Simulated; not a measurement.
**Cd4Te3Se: gaps at several levels of theory**

The task, for Cd4Te3Se: read the levels at named points of the zone under several functionals.

Program: an electronic-structure code. Level of theory: DFT PBEsol, scalar-relativistic, plane waves, PAW. These are calculated values, not measurements.

That is the level of the relaxation; later steps name their own.

### Step 1. Starting point

The structure is orthorhombic, space group Amm2 (No. 38). The conventional cell has a = 4.485 Å, b = 8.970 Å, c = 12.685 Å, α = 90.00°, β = 90.00°, γ = 90.00°. Cd (site symmetry m) has 1 Se at 2.75 Å and 3 Te at 2.75 Å as nearest neighbours. Cd (site symmetry mm2) is surrounded by 4 Te at 2.75 Å. Around Cd (site symmetry mm2) lie 2 Se at 2.75 Å and 2 Te at 2.75 Å. Se (site symmetry mm2) has 4 Cd at 2.75 Å as nearest neighbours. Te (site symmetry m) has 4 Cd at 2.75 Å as nearest neighbours. Te (site symmetry mm2) is surrounded by 4 Cd at 2.75 Å.

Coordinates:

```
CELL_PARAMETERS angstrom
-6.34264 6.34264 0.00000
-6.34264 0.00000 6.34264
0.00000 6.34264 6.34264
ATOMIC_POSITIONS crystal
Cd 0.00000 0.00000 0.00000
Cd 0.50000 0.00000 0.00000
Cd 0.00000 0.50000 0.00000
Cd 0.00000 0.00000 0.50000
Cd 0.50000 0.50000 0.00000
Cd 0.50000 0.00000 0.50000
Cd 0.00000 0.50000 0.50000
Cd 0.50000 0.50000 0.50000
Se 0.87500 0.87500 0.37500
Se 0.37500 0.87500 0.37500
Te 0.87500 0.37500 0.37500
Te 0.87500 0.87500 0.87500
Te 0.37500 0.37500 0.37500
Te 0.37500 0.87500 0.87500
Te 0.87500 0.37500 0.87500
Te 0.37500 0.37500 0.87500
```

### Step 2. Quick check of gap, pressure and forces

input.yaml

```yaml
crystal:
  lattice:
    - [-6.3426356, 6.3426356, 0.0]
    - [-6.3426356, 0.0, 6.3426356]
    - [0.0, 6.3426356, 6.3426356]
  atoms:
    - { symbol: Cd, position: [0.0, 0.0, 0.0] }
    - { symbol: Cd, position: [0.5, 0.0, 0.0] }
    - { symbol: Cd, position: [0.0, 0.5, 0.0] }
    - { symbol: Cd, position: [0.0, 0.0, 0.5] }
    - { symbol: Cd, position: [0.5, 0.5, 0.0] }
    - { symbol: Cd, position: [0.5, 0.0, 0.5] }
    - { symbol: Cd, position: [0.0, 0.5, 0.5] }
    - { symbol: Cd, position: [0.5, 0.5, 0.5] }
    - { symbol: Se, position: [0.875, 0.875, 0.375] }
    - { symbol: Se, position: [0.375, 0.875, 0.375] }
    - { symbol: Te, position: [0.875, 0.375, 0.375] }
    - { symbol: Te, position: [0.875, 0.875, 0.875] }
    - { symbol: Te, position: [0.375, 0.375, 0.375] }
    - { symbol: Te, position: [0.375, 0.875, 0.875] }
    - { symbol: Te, position: [0.875, 0.375, 0.875] }
    - { symbol: Te, position: [0.375, 0.375, 0.875] }
basis:
  ecutwfc: 420
kpoints:
  mp_grid: { grid: [4, 4, 4] }
hamiltonian:
  xc: pbesol
scf:
  occupations: { method: gaussian, width: 0.1 }
output:
  forces: true
  stress: true
  eigenvalues: true
```

Command:

```bash
> dft run input.yaml --threads 4 --pin off --max-ram 10240MiB --backend cpu --events-out ev --progress --plain --runs-dir out
```

Log, cut to the lines that bear on the results:

```text
Warning: RAYON_NUM_THREADS=4 ignored (pool sized by the plan → 4); use --threads N
[...]
Pseudopotentials: kind: paw
Pseudopotential: Cd, paw, valence charge 20, recommended cutoff 420 eV (normal), Cd.paw
Pseudopotential: Se, paw, valence charge 16, recommended cutoff 420 eV (normal), Se.paw
Pseudopotential: Te, paw, valence charge 16, recommended cutoff 420 eV (normal), Te.paw
Functional definition: PBEsol
[...]
Crystal: 16 atoms, lattice volume = 510.316 Å³
Basis set: ecut = 420 eV, 9841 PW (Γ), exchange–correlation on 120×120×120 points (8 copies of the dense FFT grid, shifted against one another)
Bands: 173, of which v1, the nominal top of the filled ones, is band 144 counted from 1 (143 counted from 0)
[...]
Entropy (-TS):   -0.000000 eV (-0.000 meV/atom)
Fermi energy:    7.936131 eV
[...]
--- Forces (eV/Å), atoms counted from 1 ---
  atom   1  Cd     0.37770568     0.37770568     0.37629326
  atom   2  Cd     0.37770568     0.37770568     0.37629326
  atom   3  Cd     0.00000000    -0.00000000     0.00157517
  atom   4  Cd    -0.00000000    -0.00000000    -0.75397127
  atom   5  Cd     0.00000000    -0.00000000     0.00157517
  atom   6  Cd    -0.00000000    -0.00000000    -0.75397127
  atom   7  Cd    -0.37770568    -0.37770568     0.37629326
  atom   8  Cd    -0.37770568    -0.37770568     0.37629326
[...]
--- Stress (GPa, compression-positive) ---
        1.259846      -0.031368      -0.000000
       -0.031368       1.259846      -0.000000
       -0.000000      -0.000000       1.215448
  P = ⅓ Tr σ = 1.2450 GPa (12.450 kbar)
--- Band table (eV; the first three rows and the last of 18) ---
[...]
```

Wall time 74 s (4 threads of Arm Neoverse N1, shared host); peak memory 2.5 GiB.

Read-out: pressure 1.2 GPa, largest force 0.75 eV/Å, gap on this mesh 0.59 eV. Stress or forces are large, so a loose relaxation on a coarse mesh comes first.

### Step 3. Coarse relaxation

input.yaml, as its differences from that of step 2:

```diff
@@ -34 +34,6 @@
   eigenvalues: true
+relax:
+  adjacent_minimum: "off"
+  f_tol: 0.05
+  max_steps: 80
+  cell: { stress_tol: 0.5 }
```

Command:

```bash
> dft run input.yaml --threads 4 --pin off --max-ram 10240MiB --backend cpu --events-out ev --progress --plain --runs-dir out
```

Log:

```text
Warning: RAYON_NUM_THREADS=4 ignored (pool sized by the plan → 4); use --threads N
Engine: dft, aarch64-unknown-linux-gnu
Pseudopotentials: kind: paw
Pseudopotential: Cd, paw, valence charge 20, recommended cutoff 420 eV (normal), Cd.paw
Pseudopotential: Se, paw, valence charge 16, recommended cutoff 420 eV (normal), Se.paw
Pseudopotential: Te, paw, valence charge 16, recommended cutoff 420 eV (normal), Te.paw
Functional definition: PBEsol
  exchange = pbesol_x
  correlation = pbesol_c
Crystal: 16 atoms, lattice volume = 510.316 Å³
Basis set: ecut = 420 eV, 9841 PW (Γ), exchange–correlation on 120×120×120 points (8 copies of the dense FFT grid, shifted against one another)
Bands: 173, of which v1, the nominal top of the filled ones, is band 144 counted from 1 (143 counted from 0)
Symmetry: 8 space group operations
Space group: Amm2 (ITA 38), of the structure as read, at distance tolerance 8.0e-5 Å
k-points: 18 of 64 (time reversal used)
Non-local potential: Cd, projectors of the file, l = 0: 3, l = 1: 2, l = 2: 2, l = 3: 1
Non-local potential: Se, projectors of the file, l = 0: 2, l = 1: 2, l = 2: 3, l = 3: 1
Non-local potential: Te, projectors of the file, l = 0: 2, l = 1: 2, l = 2: 2, l = 3: 2
PAW form: soft (Blöchl's): semilocal exchange-correlation on the pseudo side does not see the compensation charge
PAW frozen core: Cd, regenerated for the run's functional, and the local potential with it (the file was generated under x = pbe(κ = 0.804, μ = 0.2195149727645171), c = pbe(β = 0.06672455060314922))
PAW frozen core: Se, regenerated for the run's functional, and the local potential with it (the file was generated under x = pbe(κ = 0.804, μ = 0.2195149727645171), c = pbe(β = 0.06672455060314922))
PAW frozen core: Te, regenerated for the run's functional, and the local potential with it (the file was generated under x = pbe(κ = 0.804, μ = 0.2195149727645171), c = pbe(β = 0.06672455060314922))
PAW one-centre angular grid: Cd, 590 points (default); XC on 64 Gauss nodes
PAW one-centre angular grid: Se, 590 points (default); XC on 64 Gauss nodes
PAW one-centre angular grid: Te, 590 points (default); XC on 64 Gauss nodes
Initial density: superposition of atomic densities (neutral atoms: chi_scale 0, normalization atom), corrected by the library's trained network
Initial wavefunctions: pseudopotential atomic-orbital guess
Functional: x = pbesol(κ = 0.804, μ = 0.12345679012345678), c = pbesol(β = 0.046)
SCF iter   1: F=—  HF=-117736.437122 eV  |F-HF|=—  |Δ(HF+E_count)|=         —  Δρ=3.86e-3  dr2=9.66e-2  ethr=1.77e-3  ⟨swp⟩=7.0  Hψ=11803  notcnv=0  defer=44
preconditioner: auto → Resta (q_TF=auto, 2.480 Å⁻¹)  ε∞=4.1  [insulator: Δε(μ)=0.567 eV  Ē_g=11.277 eV  σ=0.100 eV  W_gap=1.00  n_scr=136 (ndim 8)  ℏωp=19.7 eV  f_vac=0.186  D(μ)=0.00/eV (n_scr^D=0)  ε∞_Penn≈4.1]
SCF iter   2: F=—  HF=-117736.412097 eV  |F-HF|=—  |Δ(HF+E_count)|=   2.50e-2  Δρ=1.62e-3  dr2=2.26e-2  ethr=3.35e-5  ⟨swp⟩=2.0  Hψ=4878  notcnv=0  defer=60
SCF iter   3: F=—  HF=-117736.408570 eV  |F-HF|=—  |Δ(HF+E_count)|=   3.53e-3  Δρ=4.33e-4  dr2=1.76e-3  ethr=7.86e-6  ⟨swp⟩=2.0  Hψ=4057  notcnv=0  defer=60
SCF iter   4: F=—  HF=-117736.409284 eV  |F-HF|=—  |Δ(HF+E_count)|=   7.14e-4  Δρ=1.85e-4  dr2=3.22e-4  ethr=6.12e-7  ⟨swp⟩=2.0  Hψ=4731  notcnv=0  defer=60
SCF iter   5: F=—  HF=-117736.409566 eV  |F-HF|=—  |Δ(HF+E_count)|=   2.82e-4  Δρ=7.38e-5  dr2=5.06e-5  ethr=1.12e-7  ⟨swp⟩=2.0  Hψ=4731  notcnv=0  defer=60
SCF iter   6: F=—  HF=-117736.409113 eV  |F-HF|=—  |Δ(HF+E_count)|=   4.52e-4  Δρ=3.27e-5  dr2=6.26e-6  ethr=1.76e-8  ⟨swp⟩=2.0  Hψ=4731  notcnv=0  defer=60
SCF iter   7: F=—  HF=-117736.409121 eV  |F-HF|=—  |Δ(HF+E_count)|=   7.24e-6  Δρ=1.01e-5  dr2=4.51e-7  ethr=2.17e-9  ⟨swp⟩=2.0  Hψ=4839  notcnv=0  defer=60
SCF iter   8: F=-117736.409122 eV  HF=-117736.409122 eV  |F-HF|=7.08e-8  |Δ(HF+E_count)|=   1.01e-6  Δρ=2.48e-6  dr2=2.86e-8  ethr=3.47e-11  ⟨swp⟩=12.2  Hψ=16414  notcnv=0
SCF 1 converged in 8 iterations: F = -117736.409122 eV  dr2 = 2.86e-8
relax step   1: F+E_penalty+E_count = -117736.40912176 eV  Δ(F+E_penalty+E_count) = +0.000e0 eV  max|allowed force component| = 7.540e-1 eV/Å  Δτ_max = 0.0000 Å  P = +1.245 GPa  Ω = 510.316 Å³  (8 SCF iters, dr2 threshold 1.00e-7 eV, accepted)
[... 15 lines left out ...]
relax step   2: F+E_penalty+E_count = -117736.54904166 eV  Δ(F+E_penalty+E_count) = -1.399e-1 eV  max|allowed force component| = 4.758e-1 eV/Å  Δτ_max = 0.1949 Å  P = -0.909 GPa  Ω = 533.333 Å³  energy of the carried Pulay correction = -4.061e-3 eV  (8 SCF iters, dr2 threshold 1.60e-6 eV, accepted)
[... 12 lines left out ...]
relax step   3: F+E_penalty+E_count = -117736.67947287 eV  Δ(F+E_penalty+E_count) = -1.304e-1 eV  max|allowed force component| = 4.385e-2 eV/Å  Δτ_max = 0.0755 Å  P = -0.111 GPa  Ω = 522.852 Å³  energy of the carried Pulay correction = -2.236e-3 eV  (7 SCF iters, dr2 threshold 1.60e-6 eV, accepted)
[... 10 lines left out ...]
relax step   4: F+E_penalty+E_count = -117736.68164360 eV  Δ(F+E_penalty+E_count) = -2.171e-3 eV  max|allowed force component| = 4.387e-2 eV/Å  Δτ_max = 0.0000 Å  P = -0.114 GPa  Ω = 522.852 Å³  stress off target by 1.40e-1 GPa  SCF on the basis re-selected at this cell (its energy is not comparable with the rows above)  (5 SCF iters)
basis re-selected at this cell: Δ(F+E_penalty+E_count) = -2.171e-3 eV, ΔP = -0.002 GPa vs the last step (what re-selecting the basis moved, of the pressure what is left beyond the Pulay correction that the steps carried, after the strain that the cell walked since its last selection, with what the two solves' SCF thresholds leave and, on support functions, any second-order correction that the steps lacked; it is no measure of the basis error at this ecutwfc). The dense FFT grid was sized anew with the basis: this SCF ran on 64×64×64 points, the steps before it on 60×60×60, so part of this shift can come from that change (see relax.cell in the input reference). This SCF's stress stands 1.40e-1 GPa from its target on what of the cell is left free (relax.cell.stress_tol is 5.00e-1 GPa) and its largest allowed force component is 4.39e-2 eV/Å (relax.f_tol is 5.00e-2 eV/Å): within both
SCF converged after 5 iterations
Free energy (F): -117736.681644 eV
Harris-Foulkes:  -117736.681644 eV  (|F-HF|=1.11e-8)
Internal energy: -117736.681518 eV  (E = F + TS)
E sigma→0 (E₀):  -117736.681581 eV
Entropy (-TS):   -0.000126 eV (-0.008 meV/atom)
Fermi energy:    7.527582 eV
--- Per-component energies (eV) ---
  E_band       = -6567.873826
  E_kinetic    = 5360.632965
  E_local      = -45525.340835  (includes V_loc(G=0)·N_el)
  E_nonlocal   = -2738.873920
  E_hartree    = 22544.959362
  E_xc         = -2348.115811
  E_vxc        = -2586.487242  (∫ρ·V_xc dr)
  E_paw        = -63357.587899  (= ΣΔE_a)
  E_vpaw       = -6167.726886  (= ΣTr[D̂ρ^β])
  E_aug_tail   = -0.002339  (compensation charges beyond the density's cutoff)
  E_ewald      = -31679.354511
  E_core_change = 7.001470  (= ΣΔE_core)
  E_smearing   = -0.000126  (= −TS)
  E_closure    = 0.000000  (closes the sum)
  Σ components = -117736.681644   (vs F -117736.681644, Δ=0.00e0)
--- Forces (eV/Å), atoms counted from 1 ---
  atom   1  Cd     0.01790132     0.01790132     0.01387031
  atom   2  Cd     0.01790132     0.01790132     0.01387031
  atom   3  Cd    -0.00000000    -0.00000000    -0.00241304
  atom   4  Cd    -0.00000000     0.00000000     0.02536586
  atom   5  Cd    -0.00000000    -0.00000000    -0.00241304
  atom   6  Cd    -0.00000000     0.00000000     0.02536586
  atom   7  Cd    -0.01790132    -0.01790132     0.01387031
  atom   8  Cd    -0.01790132    -0.01790132     0.01387031
  atom   9  Se     0.00000000    -0.00000000    -0.04386932
  atom  10  Se     0.00000000    -0.00000000    -0.04386932
  atom  11  Te     0.00805055     0.00805055    -0.00482910
  atom  12  Te    -0.00805055    -0.00805055    -0.00482910
  atom  13  Te     0.00805055     0.00805055    -0.00482910
  atom  14  Te    -0.00805055    -0.00805055    -0.00482910
  atom  15  Te     0.00000000    -0.00000000     0.00283540
  atom  16  Te     0.00000000    -0.00000000     0.00283540
  max |Σ_I F_I| component: 2.61e-6 eV/Å
--- Stress (GPa, compression-positive) ---
       -0.125902      -0.013923       0.000000
       -0.013923      -0.125902      -0.000000
        0.000000      -0.000000      -0.089391
  P = ⅓ Tr σ = -0.1137 GPa (-1.137 kbar)
--- Band table (eV; the first three rows and the last of 18) ---
  k-point 0: bands = ["-94.6659", "-94.6659", "-94.6037", "-94.6037", "-94.6037", "-94.6037", "-94.5490", "-94.5490", "-55.7717", "-55.7717", "-55.7637", "-55.7637", "-55.7489", "-55.7489", "-55.7045", "-55.7045", "-55.7045", "-55.7045", "-55.7023", "-55.7023", "-55.7023", "-55.7023", "-55.6874", "-55.6874", "-55.6874", "-55.6874", "-55.6438", "-55.6438", "-55.6424", "-55.6424", "-55.6400", "-55.6399", "-39.8382", "-39.8381", "-39.8337", "-39.8336", "-39.8323", "-39.8323", "-39.8247", "-39.8247", "-39.8217", "-39.8216", "-28.6125", "-28.6123", "-28.6123", "-28.6121", "-28.6110", "-28.6110", "-28.6108", "-28.6108", "-28.6022", "-28.6021", "-28.6016", "-28.6016", "-28.5979", "-28.5976", "-28.5974", "-28.5971", "-28.5903", "-28.5902", "-28.5901", "-28.5900", "-28.5596", "-28.5592", "-28.5526", "-28.5525", "-28.5489", "-28.5488", "-28.5463", "-28.5459", "-28.5370", "-28.5366", "-5.2649", "-5.1513", "-3.7418", "-3.4498", "-3.4482", "-3.3543", "-3.3393", "-3.3175", "-0.9164", "-0.9036", "-0.8991", "-0.8437", "-0.8348", "-0.8318", "-0.8209", "-0.8168", "-0.8162", "-0.8128", "-0.8095", "-0.7333", "-0.7325", "-0.7308", "-0.7081", "-0.7080", "-0.7042", "-0.7013", "-0.6986", "-0.6935", "-0.6433", "-0.6358", "-0.6243", "-0.6004", "-0.5977", "-0.5947", "-0.5919", "-0.5891", "-0.5880", "-0.5652", "-0.5532", "-0.5409", "-0.5386", "-0.3579", "-0.3281", "-0.2601", "-0.2581", "-0.1380", "-0.1269", "-0.1234", "2.7593", "2.7882", "2.8776", "2.8847", "2.9957", "3.0089", "3.0240", "5.2532", "5.3015", "5.3603", "5.3696", "5.3927", "5.5063", "6.2970", "6.3568", "6.4005", "6.5062", "6.5396", "6.5401", "6.6817", "6.6833", "7.2979", "7.3310", "7.3533", "7.6915", "8.8951", "9.0819", "9.3051", "9.3169", "9.8487", "9.9158", "9.9629", "10.0896", "10.0978", "10.1248", "12.1329", "12.1366", "12.1464", "12.6207", "12.6302", "12.6790", "12.7031", "12.7088", "12.7094", "12.7453", "12.7475", "13.9266", "14.0584", "14.3846", "14.3974", "14.9982", "15.4699", "15.7418"]
[... 3 lines left out ...]
--- Relaxed structure (3 steps of the walk, 3 accepted, 1 SCFs on fresh bases) ---
  F+E_penalty+E_count = -117736.68164360 eV   max|allowed force component| = 4.387e-2 eV/Å   (the final SCF, on the basis selected at the relaxed cell)
  cell:  # Å, volume = 522.8521 Å³
    - [-6.403384305715076, 6.403384305715076, 2.2317729504082682e-32]
    - [-6.400568850919059, 0.002815454796017377, 6.381339289302063]
    - [-0.002815454796017377, 6.400568850919059, 6.381339289302063]
  atoms:
    - { symbol: Cd, position: [-0.004212999835285687, -0.005986425517912615, 0.014412425188483992] }
    - { symbol: Cd, position: [0.49578700016471433, -0.005986425517912544, 0.014412425188483922] }
    - { symbol: Cd, position: [-0.00053481241205805, 0.5005348124120581, 0.00053481241205805] }
    - { symbol: Cd, position: [0.009411392806016106, -0.009411392806016106, 0.4905886071939839] }
    - { symbol: Cd, position: [0.49946518758794195, 0.5005348124120581, 0.0005348124120579945] }
    - { symbol: Cd, position: [0.5094113928060161, -0.009411392806016161, 0.49058860719398395] }
    - { symbol: Cd, position: [-0.004212999835285669, 0.5144124251884838, 0.49401357448208744] }
    - { symbol: Cd, position: [0.49578700016471433, 0.5144124251884841, 0.4940135744820873] }
    - { symbol: Se, position: [0.8736242141493279, 0.8763757858506722, 0.376375785850672] }
    - { symbol: Se, position: [0.37362421414932767, 0.876375785850672, 0.3763757858506723] }
    - { symbol: Te, position: [0.8748500148794653, 0.37338726755721935, 0.37691270268384985] }
    - { symbol: Te, position: [0.8748500148794653, 0.8769127026838498, 0.8733872675572195] }
    - { symbol: Te, position: [0.3748500148794654, 0.3733872675572195, 0.3769127026838497] }
    - { symbol: Te, position: [0.37485001487946534, 0.8769127026838499, 0.8733872675572194] }
    - { symbol: Te, position: [0.8762251753683551, 0.3737748246316448, 0.873774824631645] }
    - { symbol: Te, position: [0.37622517536835487, 0.3737748246316451, 0.8737748246316448] }
```

Run time: 7.3 min. Hardware: 4 threads of Arm Neoverse N1, shared host; peak memory 2.7 GiB.

Step by step:

| step | E - E(step 1) (eV/cell) | largest force component (eV/Å) | pressure (GPa) | volume (Å³) |
| --- | --- | --- | --- | --- |
| 1 | 0.0000 | 0.7540 | 1.25 | 510.32 |
| 2 | -0.1399 | 0.4758 | -0.91 | 533.33 |
| 3 | -0.2704 | 0.0438 | -0.11 | 522.85 |
| 4 | -0.2725 | 0.0439 | -0.11 | 522.85 |

Step 1 is the start. Step 4 repeats the geometry before it on a plane-wave basis chosen anew for that cell, so its energy need not be comparable with the rows above.

|  | before | after | change |
| --- | --- | --- | --- |
| a (Å) | 8.970 | 9.056 | +1.0 % |
| b (Å) | 8.970 | 9.038 | +0.8 % |
| c (Å) | 8.970 | 9.038 | +0.8 % |
| α (°) | 60.00 | 60.07 | +0.1 % |
| β (°) | 60.00 | 59.94 | -0.1 % |
| γ (°) | 60.00 | 59.94 | -0.1 % |
| volume (Å³/atom) | 31.89 | 32.68 | +2.5 % |
| shortest distance (Å) | 2.746 | 2.672 | -2.7 % |
| space group (0.01 Å) | Amm2 | Amm2 | same |

The run keeps the 8 symmetry operations of the start, so it could not have lowered the symmetry.

[end of part 1 of 3]
